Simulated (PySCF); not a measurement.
**C5H11B: runs on many settings**

Which settings matter for C5H11B (`C=C(C)B(C)C`), and how do bad ones show?

Programs: PySCF 2.14.0, with density-fitted response routines of our own. Each step states its level of theory. These are calculated values for one molecule in the gas phase, unless marked as measured. Atoms are numbered from 0 throughout.

1 further run of the same task is left out (for a known fault of the program). Runs told in other sessions of the task aren't counted.

## 1. The starting structure

17 atoms, charge 0, multiplicity 1; geometry from: GFN2-xTB.

Bonds of the start (Å): C0–C1 1.34, C1–C2 1.51, C1–B3 1.57, B3–C4 1.58, B3–C5 1.58, C0–H6 1.08, C0–H7 1.08, C2–H8 1.09, C2–H9 1.09, C2–H10 1.09, C4–H11 1.09, C4–H12 1.09, C4–H13 1.09, C5–H14 1.09, C5–H15 1.09, C5–H16 1.09.

## 2. Shielding tensors: PBE0/pcSseg-1

The job: settings as JSON, then the geometry in Å.

```
{"job": {"kind": "nmr", "xc": "PBE0", "basis": "pcSseg-1"}, "charge": 0, "multiplicity": 1}
C     -1.586525    -0.653989    -1.097403
C     -0.893051    -0.006030    -0.158229
C     -1.640577     0.860805     0.821075
B      0.666644    -0.119286    -0.043239
C      1.419412     0.675944     1.093691
C      1.476569    -1.022426    -1.055619
H     -2.661645    -0.578303    -1.179665
H     -1.109157    -1.287632    -1.825450
H     -1.465348     0.516954     1.839233
H     -2.711427     0.845472     0.627905
H     -1.290728     1.889926     0.757171
H      1.230599     1.745796     1.010424
H      1.053930     0.388795     2.079199
H      2.497514     0.534679     1.092467
H      2.549578    -1.019749    -0.879301
H      1.141837    -2.057866    -1.008459
H      1.315378    -0.701059    -2.083709
```

With the program's defaults for keys left out, this is: GIAO PBE0/pcSseg-1 NMR shielding, non-relativistic, gas phase.

On the command line:

```console
> OMP_NUM_THREADS=1 python probes_run.py task.json out
```

This one command runs all jobs of the session in turn.

The program printed:

```text
coarse grid: 13336 points
cycle   1  E = -221.5772362630  dE =  3.876e-01  |g| = 5.112e-01  |ddm| = 3.438e+00
cycle   2  E = -221.5678907847  dE =  9.345e-03  |g| = 5.477e-01  |ddm| = 9.621e-01
cycle   3  E = -221.6478330407  dE = -7.994e-02  |g| = 6.802e-02  |ddm| = 5.469e-01
cycle   4  E = -221.6487743969  dE = -9.414e-04  |g| = 3.288e-02  |ddm| = 7.751e-02
cycle   5  E = -221.6490570915  dE = -2.827e-04  |g| = 2.278e-03  |ddm| = 2.639e-02
cycle   6  E = -221.6490582312  dE = -1.140e-06  |g| = 5.119e-04  |ddm| = 2.551e-03
final grid: 126344 points
cycle   7  E = -221.6825888501  dE = -4.292e-05  |g| = 8.794e-03  |ddm| = 3.081e-02
cycle   8  E = -221.6825864700  dE =  2.380e-06  |g| = 9.362e-03  |ddm| = 1.530e-02
cycle   9  E = -221.6826090631  dE = -2.259e-05  |g| = 6.320e-04  |ddm| = 7.942e-03
cycle  10  E = -221.6826091427  dE = -7.962e-08  |g| = 3.070e-04  |ddm| = 7.180e-04
cycle  11  E = -221.6826091675  dE = -2.484e-08  |g| = 2.942e-05  |ddm| = 2.603e-04
cycle  12  E = -221.6826091677  dE = -1.998e-10  |g| = 1.030e-05  |ddm| = 3.653e-05
converged SCF energy = -221.6826091677

GIAO shielding tensors (ppm)
atom      isotropic    diamagn.    paramagn.     s11        s22        s33       span
  0 C       44.215     254.986    -210.771    -67.599     55.018    145.227    212.825
  1 C       28.715     260.916    -232.201    -91.923     -1.302    179.370    271.293
  2 C      159.616     247.644     -88.028    143.577    153.013    182.258     38.681
  3 B       22.428     188.348    -165.920    -48.394     -1.761    117.438    165.832
  4 C      171.980     253.657     -81.677    155.979    176.162    183.799     27.820
  5 C      175.386     253.594     -78.208    160.327    177.623    188.207     27.881
  6 H       25.423      31.526      -6.103     22.405     24.982     28.882      6.477
  7 H       25.463      33.225      -7.763     23.437     23.872     29.079      5.641
  8 H       29.580      30.697      -1.117     25.662     29.039     34.040      8.378
  9 H       29.917      30.491      -0.574     26.192     29.088     34.472      8.280
 10 H       29.581      30.686      -1.105     25.677     29.016     34.050      8.373
 11 H       30.778      31.551      -0.773     26.356     30.266     35.712      9.356
 12 H       30.773      31.549      -0.776     26.350     30.258     35.711      9.361
 13 H       30.503      31.217      -0.714     26.568     29.619     35.321      8.753
 14 H       30.668      31.183      -0.515     26.744     29.913     35.349      8.605
 15 H       30.642      31.565      -0.923     26.315     29.787     35.823      9.508
 16 H       30.633      31.578      -0.946     26.295     29.794     35.809      9.514
```

Wall time 14 s (1 thread of Arm Neoverse V2, shared host); peak memory 0.72 GiB.

The references, computed at this level on geometries of the same kind, shield at (ppm): 1H TMS 31.72, 13C TMS 186.9, 11B BF3·OEt2 100.1. Their shielding less the atom's gives the shift. The references are single molecules in the gas phase. Atoms listed in one row are averaged.

| atoms | environment | σ (ppm) | δ (ppm) | δ scaled to CDCl3 |
| --- | --- | --- | --- | --- |
| C1 | fully substituted alkene carbon | 28.7 | 158.2 | 152.5 |
| C0 | terminal =CH2 carbon | 44.2 | 142.7 | 137.4 |
| C2 | allylic methyl carbon | 159.6 | 27.3 | 24.7 |
| C4, C5 | methyl carbon bonded to B | 173.7 | 13.2 | 11.0 |
| H6 | hydrogen on a terminal =CH2 carbon | 25.42 | 6.29 | 6.04 |
| H7 | hydrogen on a terminal =CH2 carbon | 25.46 | 6.25 | 6.00 |
| H8, H9, H10 | hydrogen on an allylic methyl carbon | 29.69 | 2.02 | 2.01 |
| H11, H12, H13, H14, H15, H16 | hydrogen on a methyl carbon bonded to B | 30.67 | 1.05 | 1.10 |
| B3 | boron bonded to 3 C | 22.4 | 77.6 | – |

The scaled column applies a straight-line fit of computed shieldings to shifts measured in CDCl3 (root-mean-square error 0.16 ppm for H, 1.9 ppm for C).

The run also stored atomic charges by several schemes (e):

| atoms | Mulliken | IAO | Hirshfeld | ESP fit |
| --- | --- | --- | --- | --- |
| C0 | -0.08 | -0.26 | -0.08 | -0.50 |
| C1 | -0.55 | -0.10 | -0.06 | 0.02 |
| C2 | -0.18 | -0.41 | -0.12 | -0.46 |
| B3 | 0.55 | 0.31 | 0.20 | 0.65 |
| C4, C5 | -0.53 | -0.58 | -0.20 | -0.68 |

Mayer bond orders: C0–C1 1.96, C1–C2 1.07, C1–B3 0.90, B3–C4 1.05, B3–C5 1.05.

## 3. Ultraviolet spectrum: PBE0/def2-SVPD

Settings changed since step 2:

```diff
@@ -1,2 +1,2 @@
-{"job": {"kind": "nmr", "xc": "PBE0", "basis": "pcSseg-1"}, "charge": 0, "multiplicity": 1}
+{"job": {"kind": "uv", "xc": "PBE0", "basis": "def2-SVPD", "nstates": 6, "ntriplets": 2}, "charge": 0, "multiplicity": 1}
 C     -1.586525    -0.653989    -1.097403
```

Level: TDDFT PBE0/def2-SVPD, vertical, gas phase, core orbitals frozen in the response.

The program printed:

```text
coarse grid: 13336 points
cycle   1  E = -221.4612166766  dE =  3.348e-01  |g| = 4.925e-01  |ddm| = 7.201e+00
cycle   2  E = -221.4506215939  dE =  1.060e-02  |g| = 5.329e-01  |ddm| = 1.779e+00
cycle   3  E = -221.5282707046  dE = -7.765e-02  |g| = 7.154e-02  |ddm| = 9.288e-01
cycle   4  E = -221.5293489230  dE = -1.078e-03  |g| = 3.438e-02  |ddm| = 1.732e-01
cycle   5  E = -221.5296632245  dE = -3.143e-04  |g| = 2.680e-03  |ddm| = 5.552e-02
cycle   6  E = -221.5296649979  dE = -1.773e-06  |g| = 7.746e-04  |ddm| = 9.903e-03
final grid: 126344 points
cycle   7  E = -221.5626543731  dE = -5.095e-05  |g| = 8.485e-03  |ddm| = 2.480e-01
cycle   8  E = -221.5626521753  dE =  2.198e-06  |g| = 9.004e-03  |ddm| = 3.244e-02
cycle   9  E = -221.5626739429  dE = -2.177e-05  |g| = 6.062e-04  |ddm| = 1.418e-02
cycle  10  E = -221.5626740118  dE = -6.886e-08  |g| = 3.355e-04  |ddm| = 1.656e-03
cycle  11  E = -221.5626740419  dE = -3.008e-08  |g| = 3.332e-05  |ddm| = 7.145e-04
cycle  12  E = -221.5626740422  dE = -2.776e-10  |g| = 1.142e-05  |ddm| = 1.522e-04
converged SCF energy = -221.5626740422

Static polarisability (au): isotropic 75.600, principal 56.488 80.103 90.209

Singlet excitations
state   eV       nm        f      main configurations
  1   5.3607    231.3   0.00012   H-1->L 0.96
  2   5.5854    222.0   0.00002   H-2->L 0.95
  3   5.6270    220.3   0.20250   H->L 0.96
  4   6.9280    179.0   0.00572   H->L+1 0.97
  5   7.1752    172.8   0.00001   H-3->L 0.95
  6   7.7207    160.6   0.00017   H-4->L 0.96

Triplet excitations (Tamm-Dancoff, eV): 3.5446 4.8591
```

Run time: 23 s. Hardware: 1 thread of Arm Neoverse V2, shared host; peak memory 0.85 GiB.

The orbitals next to the gap, with their largest atomic shares:

| orbital | eV | atoms |
| --- | --- | --- |
| HOMO−3 | -10.09 | C2 27 %, C0 21 %, H7 10 % |
| HOMO−2 | -8.59 | C4 29 %, B3 24 %, C5 14 % |
| HOMO−1 | -8.40 | B3 22 %, C1 20 %, C5 19 % |
| HOMO | -7.57 | C0 36 %, C1 34 %, C2 9 % |
| LUMO | -1.34 | B3 27 %, C0 23 %, C1 19 % |
| LUMO+1 | 0.41 | B3 40 %, C4 7 %, C2 7 % |
| LUMO+2 | 1.39 | C2 21 %, H9 14 %, H6 10 % |

With each of the 6 states as a Gaussian band of 0.4 eV half-width at 1/e, the curve within the window shown has maxima at 221 nm (ε 8,200), 179 nm (ε 230) L/(mol cm). Beyond the last state computed it falls off for lack of states. The curve at chosen wavelengths:

```
 nm  ε (L/mol/cm)
155             4
159             8
163            18
168            62
172           135
176           208
180           231
184           195
189           136
193           186
197           476
201          1209
205          2537
210          4869
214          6728
218          7946
222          8153
226          7373
231          5554
235          3959
239          2583
243          1557
247           874
252           389
256           191
260            90
```

Further results of this job:

| property | computed |
| --- | --- |
| dipole moment (D) | 0.34 |
| polarisability (Å³) | 11.20 |
| HOMO–LUMO gap (eV) | 6.23 |
| −ε(HOMO) (eV) | 7.57 |

## 4. Spin-spin couplings: HSE06/aug-cc-pVDZ

Settings changed since step 3:

```diff
@@ -1,2 +1,2 @@
-{"job": {"kind": "uv", "xc": "PBE0", "basis": "def2-SVPD", "nstates": 6, "ntriplets": 2}, "charge": 0, "multiplicity": 1}
+{"job": {"kind": "j", "xc": "HSE06", "basis": "aug-cc-pVDZ", "scf": {"level_shift": 0.1, "conv": 1e-07}}, "charge": 0, "multiplicity": 1}
 C     -1.586525    -0.653989    -1.097403
```

With the program's defaults for keys left out, this is: HSE06/aug-cc-pVDZ indirect spin-spin coupling, non-relativistic, gas phase.

The program printed:

```text
final grid: 126344 points
cycle   1  E = -221.6973910092  dE =  3.414e-01  |g| = 4.335e-01  |ddm| = 1.336e+01
cycle   2  E = -221.7113582734  dE = -1.397e-02  |g| = 3.814e-01  |ddm| = 2.484e+00
cycle   3  E = -221.7495868739  dE = -3.823e-02  |g| = 4.715e-02  |ddm| = 8.433e-01
cycle   4  E = -221.7500528395  dE = -4.660e-04  |g| = 2.591e-02  |ddm| = 1.821e-01
cycle   5  E = -221.7502199152  dE = -1.671e-04  |g| = 3.237e-03  |ddm| = 6.711e-02
cycle   6  E = -221.7502231417  dE = -3.227e-06  |g| = 9.608e-04  |ddm| = 1.189e-02
cycle   7  E = -221.7502233583  dE = -2.166e-07  |g| = 4.817e-04  |ddm| = 3.628e-03
cycle   8  E = -221.7502234168  dE = -5.848e-08  |g| = 1.331e-04  |ddm| = 1.433e-03
level shift removed, Fock matrix diagonalised once more
converged SCF energy = -221.7502234168

Indirect spin-spin couplings (Hz)
  i      j    bonds     total        FC       PSO       DSO        SD
  0 C    1 C    1    146.132   154.841    -8.881     0.172         -
  0 C    2 C    2     -3.262    -2.906    -0.316    -0.040         -
  0 C    3 B    2      4.214     3.027     0.544    -0.028     0.672
  0 C    4 C    3      1.296     1.126     0.233    -0.063         -
  0 C    5 C    3      1.507     1.531    -0.034     0.009         -
  0 C    6 H    1    156.797   156.312    -0.163     0.648         -
  0 C    7 H    1    160.993   160.499    -0.172     0.667         -
  0 C    8 H    3      7.548     7.799     0.141    -0.392         -
  0 C    9 H    3      4.501     4.854    -0.395     0.043         -
  0 C   10 H    3      7.561     7.813     0.140    -0.391         -
  0 C   11 H    4      0.679     0.733     0.187    -0.241         -
  0 C   12 H    4      0.675     0.729     0.187    -0.241         -
  0 C   13 H    4      0.319     0.400     0.213    -0.295         -
  0 C   14 H    4      0.330     0.421     0.215    -0.306         -
  0 C   15 H    4      1.361     1.408    -0.147     0.100         -
  0 C   16 H    4      1.348     1.395    -0.149     0.102         -
  1 C    2 C    1     88.429    89.277    -1.054     0.206         -
  1 C    3 B    1    115.621   116.259    -1.179     0.287     0.254
  1 C    4 C    2      3.536     3.551    -0.043     0.028         -
  1 C    5 C    2      4.769     4.871    -0.123     0.021         -
  1 C    6 H    2     -6.085    -4.078    -1.542    -0.466         -
  1 C    7 H    2     -3.104    -1.145    -1.528    -0.430         -
  1 C    8 H    2     -8.147    -8.080     0.015    -0.082         -
  1 C    9 H    2     -4.213    -3.806    -0.244    -0.164         -
  1 C   10 H    2     -8.170    -8.104     0.016    -0.082         -
  1 C   11 H    3     -0.017     0.029    -0.111     0.065         -
  1 C   12 H    3     -0.017     0.029    -0.110     0.064         -
  1 C   13 H    3      5.735     5.864     0.157    -0.287         -
  1 C   14 H    3      5.558     5.712     0.140    -0.294         -
  1 C   15 H    3     -0.380    -0.284    -0.126     0.030         -
  1 C   16 H    3     -0.354    -0.258    -0.127     0.030         -
  2 C    3 B    2      3.192     3.212    -0.001     0.001    -0.020
  2 C    4 C    3      1.047     1.054    -0.027     0.020         -
  2 C    5 C    3      1.133     1.135     0.050    -0.052         -
  2 C    6 H    3      5.403     5.545    -0.134    -0.007         -
  2 C    7 H    3     12.024    12.277     0.247    -0.501         -
  2 C    8 H    1    140.600   138.907     0.992     0.701         -
  2 C    9 H    1    135.966   134.335     0.943     0.688         -
  2 C   10 H    1    140.619   138.925     0.993     0.701         -
  2 C   11 H    4      0.325     0.269    -0.086     0.142         -
  2 C   12 H    4      0.327     0.271    -0.086     0.142         -
  2 C   13 H    4      0.375     0.434     0.224    -0.284         -
  2 C   14 H    4      0.234     0.317     0.172    -0.255         -
  3 B    4 C    1     58.210    59.530    -1.797     0.208     0.269
  3 B    5 C    1     56.377    57.509    -1.632     0.208     0.292
  3 B    6 H    3      4.563     4.711     0.411    -0.548    -0.011
  3 B    7 H    3      2.427     2.504    -0.115     0.060    -0.022
  3 B    8 H    3     -0.095     0.051    -0.151     0.028    -0.023
  3 B    9 H    3      1.492     1.638     0.336    -0.490     0.008
  3 B   10 H    3     -0.097     0.049    -0.150     0.026    -0.023
  3 B   11 H    2     -1.940    -1.880    -0.080    -0.147     0.167
  3 B   12 H    2     -1.893    -1.831    -0.079    -0.149     0.166
  3 B   13 H    2     -1.819    -1.231    -0.406    -0.236     0.053
  3 B   14 H    2     -1.874    -1.325    -0.376    -0.229     0.055
  3 B   15 H    2     -2.410    -2.339    -0.081    -0.151     0.161
  3 B   16 H    2     -2.398    -2.320    -0.084    -0.153     0.159
  4 C    5 C    2      6.846     7.114    -0.264    -0.003         -
  4 C    6 H    4      1.410     1.469     0.222    -0.282         -
  4 C    7 H    4      0.157     0.207     0.165    -0.215         -
  4 C    8 H    4      0.199     0.147    -0.095     0.147         -
  4 C    9 H    4      0.548     0.613     0.228    -0.293         -
  4 C   10 H    4      0.207     0.156    -0.093     0.145         -
  4 C   11 H    1    132.956   130.788     1.533     0.635         -
  4 C   12 H    1    133.045   130.879     1.531     0.635         -
  4 C   13 H    1    134.182   132.251     1.338     0.593         -
  4 C   14 H    3      3.601     3.675    -0.133     0.059         -
  4 C   15 H    3      1.208     1.352     0.106    -0.250         -
  4 C   16 H    3      1.268     1.413     0.107    -0.252         -
  5 C    6 H    4      0.218     0.294     0.214    -0.291         -
  5 C    7 H    4      0.327     0.198    -0.142     0.271         -
  5 C    9 H    4      0.742     0.825     0.179    -0.262         -
  5 C   11 H    3      1.205     1.347     0.109    -0.251         -
  5 C   12 H    3      1.208     1.350     0.109    -0.251         -
  5 C   13 H    3      3.463     3.529    -0.121     0.055         -
  5 C   14 H    1    134.909   132.941     1.376     0.592         -
  5 C   15 H    1    133.896   131.745     1.527     0.624         -
  5 C   16 H    1    133.916   131.768     1.524     0.624         -
  6 H    7 H    2     -0.554     0.223     2.490    -3.267         -
  6 H    8 H    4     -2.925    -2.580     0.844    -1.189         -
  6 H   10 H    4     -2.938    -2.595     0.840    -1.182         -
  6 H   11 H    5     -0.714    -0.442     0.676    -0.948         -
  6 H   12 H    5     -0.713    -0.441     0.677    -0.948         -
  6 H   13 H    5      0.177     0.529     0.853    -1.205         -
  6 H   14 H    5     -0.452    -0.042     0.994    -1.404         -
  6 H   15 H    5     -0.872    -0.578     0.617    -0.911         -
  6 H   16 H    5     -0.866    -0.572     0.616    -0.910         -
  7 H    8 H    4     -2.904    -2.351     1.165    -1.718         -
  7 H    9 H    4     -0.485     0.137     1.056    -1.679         -
  7 H   10 H    4     -2.923    -2.371     1.164    -1.716         -
  7 H   11 H    5     -0.686    -0.413     0.668    -0.941         -
  7 H   12 H    5     -0.684    -0.411     0.669    -0.942         -
  7 H   14 H    5     -0.296    -0.062     0.747    -0.980         -
  8 H    9 H    2    -12.937   -12.460     2.081    -2.558         -
  8 H   10 H    2    -16.648   -16.237     2.006    -2.417         -
  8 H   12 H    5      0.304    -0.203    -1.421     1.928         -
  8 H   14 H    5     -0.185     0.048     0.577    -0.810         -
  8 H   15 H    5     -0.442    -0.286     0.368    -0.524         -
  8 H   16 H    5     -0.599    -0.310     0.732    -1.021         -
  9 H   10 H    2    -12.983   -12.508     2.079    -2.554         -
  9 H   11 H    5     -0.226     0.030     0.721    -0.977         -
  9 H   12 H    5     -0.228     0.028     0.720    -0.975         -
  9 H   13 H    5     -0.255     0.126     1.028    -1.409         -
  9 H   15 H    5     -0.267    -0.023     0.630    -0.875         -
  9 H   16 H    5     -0.265    -0.020     0.631    -0.876         -
 10 H   11 H    5      0.311    -0.194    -1.414     1.919         -
 10 H   14 H    5     -0.186     0.046     0.577    -0.809         -
 10 H   15 H    5     -0.604    -0.315     0.732    -1.021         -
 10 H   16 H    5     -0.441    -0.284     0.371    -0.528         -
 11 H   12 H    2    -17.218   -16.978     2.090    -2.330         -
 11 H   13 H    2    -12.993   -12.646     2.227    -2.574         -
 11 H   14 H    4     -0.235     0.011     0.640    -0.886         -
 11 H   15 H    4     -1.232    -0.754     1.076    -1.554         -
 11 H   16 H    4      2.994     3.252     0.546    -0.804         -
 12 H   13 H    2    -12.982   -12.634     2.227    -2.575         -
 12 H   14 H    4     -0.225     0.022     0.643    -0.890         -
 12 H   15 H    4      2.993     3.249     0.541    -0.797         -
 12 H   16 H    4     -1.259    -0.781     1.076    -1.554         -
 13 H   14 H    4      0.164    -0.239    -1.103     1.505         -
 13 H   15 H    4     -0.240     0.006     0.643    -0.889         -
 13 H   16 H    4     -0.233     0.015     0.649    -0.897         -
 14 H   15 H    2    -13.240   -12.892     2.243    -2.591         -
 14 H   16 H    2    -13.190   -12.842     2.243    -2.591         -
 15 H   16 H    2    -17.189   -16.919     2.135    -2.405         -
```

Run time: 59 s. Hardware: 1 thread of Arm Neoverse V2, shared host; peak memory 1.1 GiB.

This basis has no tight s functions, so the Fermi-contact terms are rough.

A choice of the couplings up to four bonds, sorted by the number of bonds, with means over like pairs; isotopes 11B, 13C, 1H:

| pair | bonds | J (Hz) | Fermi contact (Hz) | dihedral (°) |
| --- | --- | --- | --- | --- |
| C0–H7 | 1 | 161.0 | 160.5 | – |
| C0–H6 | 1 | 156.8 | 156.3 | – |
| C0–C1 | 1 | 146.1 | 154.8 | – |
| C2–H8 | 1 | 139.1 | 137.4 | – |
| C4–H11 | 1 | 133.8 | 131.7 | – |
| C1–B3 | 1 | 115.6 | 116.3 | – |
| C1–C2 | 1 | 88.4 | 89.3 | – |
| B3–C4 | 1 | 57.3 | 58.5 | – |
| H11–H12 | 2 | -14.5 | -14.2 | – |
| H8–H9 | 2 | -14.2 | -13.7 | – |
| C4–C5 | 2 | 6.8 | 7.1 | – |
| C1–H8 | 2 | -6.8 | -6.7 | – |
| C1–H6 | 2 | -6.1 | -4.1 | – |
| C0–B3 | 2 | 4.2 | 3.0 | – |
| C1–C4 | 2 | 4.2 | 4.2 | – |
| C0–C2 | 2 | -3.3 | -2.9 | – |
| C2–B3 | 2 | 3.2 | 3.2 | – |
| C2–H7 | 3 | 12.0 | 12.3 | 180 |
| C0–H8 | 3 | 6.5 | 6.8 | – |
| C2–H6 | 3 | 5.4 | 5.5 | 0 |
| B3–H6 | 3 | 4.6 | 4.7 | 180 |
| B3–H7 | 3 | 2.4 | 2.5 | 0 |
| C4–H14 | 3 | 2.0 | 2.1 | – |
| C1–H11 | 3 | 1.8 | 1.8 | – |
| C0–C4 | 3 | 1.4 | 1.3 | – |
| C2–C4 | 3 | 1.1 | 1.1 | – |
| H7–H8 | 4 | -2.1 | -1.5 | – |
| H6–H8 | 4 | -2.0 | -1.7 | – |

Means hide unlike values in this fixed geometry: C1–H11 from -0.4 to 5.7 Hz. They hold only if the pairs exchange fast.

The spin-dipole term was solved for some atoms only; pairs without it lack that part.

Quadrupole couplings from the field gradients of the same density:

| atom | isotope | eQq/h (MHz) | η |
| --- | --- | --- | --- |
| B3 | 11B | 4.910 | 0.01 |

Shifts (PBE0/pcSseg-1, scaled to CDCl3) and these couplings together give the proton spectrum at 600 MHz below. Couplings to quadrupolar nuclei are left out.

1H NMR δ 6.04 (q, J = 2.0 Hz, 1H), 6.00 (q, J = 2.1 Hz, 1H), 2.01 (t, J = 2.0 Hz, 3H), 1.10 (s, 6H).

(Continued in part 2 of 2.)
